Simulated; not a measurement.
# Al3InN4: the cost of one run

Program: an electronic-structure code. Level of theory: DFT PBE, scalar-relativistic, plane waves, PAW. These are calculated values, not measurements.

## 1. The system as given

Symmetry: P4/mmm, No. 123, tetragonal system. The conventional cell has a = 3.424 Å, b = 3.424 Å, c = 9.684 Å, α = 90.00°, β = 90.00°, γ = 90.00°. Al (site symmetry 4mm) is surrounded by 6 N at 2.42 Å. Around Al (site symmetry 4/mmm) lie 6 N at 2.42 Å. Around In (site symmetry 4/mmm) lie 6 N at 2.42 Å. Around N (site symmetry 4/mmm) lie 6 Al at 2.42 Å. N (site symmetry 4mm) is surrounded by 5 Al at 2.42 Å and 1 In at 2.42 Å. N (site symmetry 4/mmm) has 4 In at 2.42 Å and 2 Al at 2.42 Å as nearest neighbours.

As a file:

```xyz
8
Lattice="3.4237 0.0000 0.0000 0.0000 3.4237 0.0000 0.0000 0.0000 9.6836" Properties=species:S:1:pos:R:3 pbc="T T T"
Al    0.0000    0.0000    7.2627
Al    0.0000    0.0000    2.4209
Al    1.7118    1.7118    0.0000
In    1.7118    1.7118    4.8418
N     0.0000    0.0000    0.0000
N     1.7118    1.7118    7.2627
N     0.0000    0.0000    4.8418
N     1.7118    1.7118    2.4209
```

The start is an ordering of an alloy on its end members' structure types: elements ordered on the sites of the InN type, Al/In on In (P4/mmm, No. 123).

## 2. Probe: one point on a coarse mesh

input.yaml

```yaml
crystal:
  lattice:
    - [3.42366923, 0.0, 0.0]
    - [0.0, 3.42366923, 0.0]
    - [0.0, 0.0, 9.68359892]
  atoms:
    - { symbol: Al, position: [0.0, 0.0, 0.75] }
    - { symbol: Al, position: [0.0, 0.0, 0.25] }
    - { symbol: Al, position: [0.5, 0.5, 0.0] }
    - { symbol: In, position: [0.5, 0.5, 0.5] }
    - { symbol: "N", position: [0.0, 0.0, 0.0] }
    - { symbol: "N", position: [0.5, 0.5, 0.75] }
    - { symbol: "N", position: [0.0, 0.0, 0.5] }
    - { symbol: "N", position: [0.5, 0.5, 0.25] }
basis:
  ecutwfc: 420
kpoints:
  mp_grid: { grid: [6, 6, 2] }
hamiltonian:
  xc: pbe
scf:
  occupations: { method: gaussian, width: 0.1 }
  lower_state_search: "off"
output:
  forces: true
  stress: true
  eigenvalues: true
```

Started as:

```
> dft run input.yaml --threads 1 --pin off --max-ram 2560MiB --backend cpu --events-out ev --progress --plain --runs-dir out
```

What time and memory should one allow on 1 thread of Intel Xeon Platinum 8259CL at 2.50GHz (Skylake/Cascade Lake), shared host?

About 3.9 s, with a peak of 0.43 GiB.
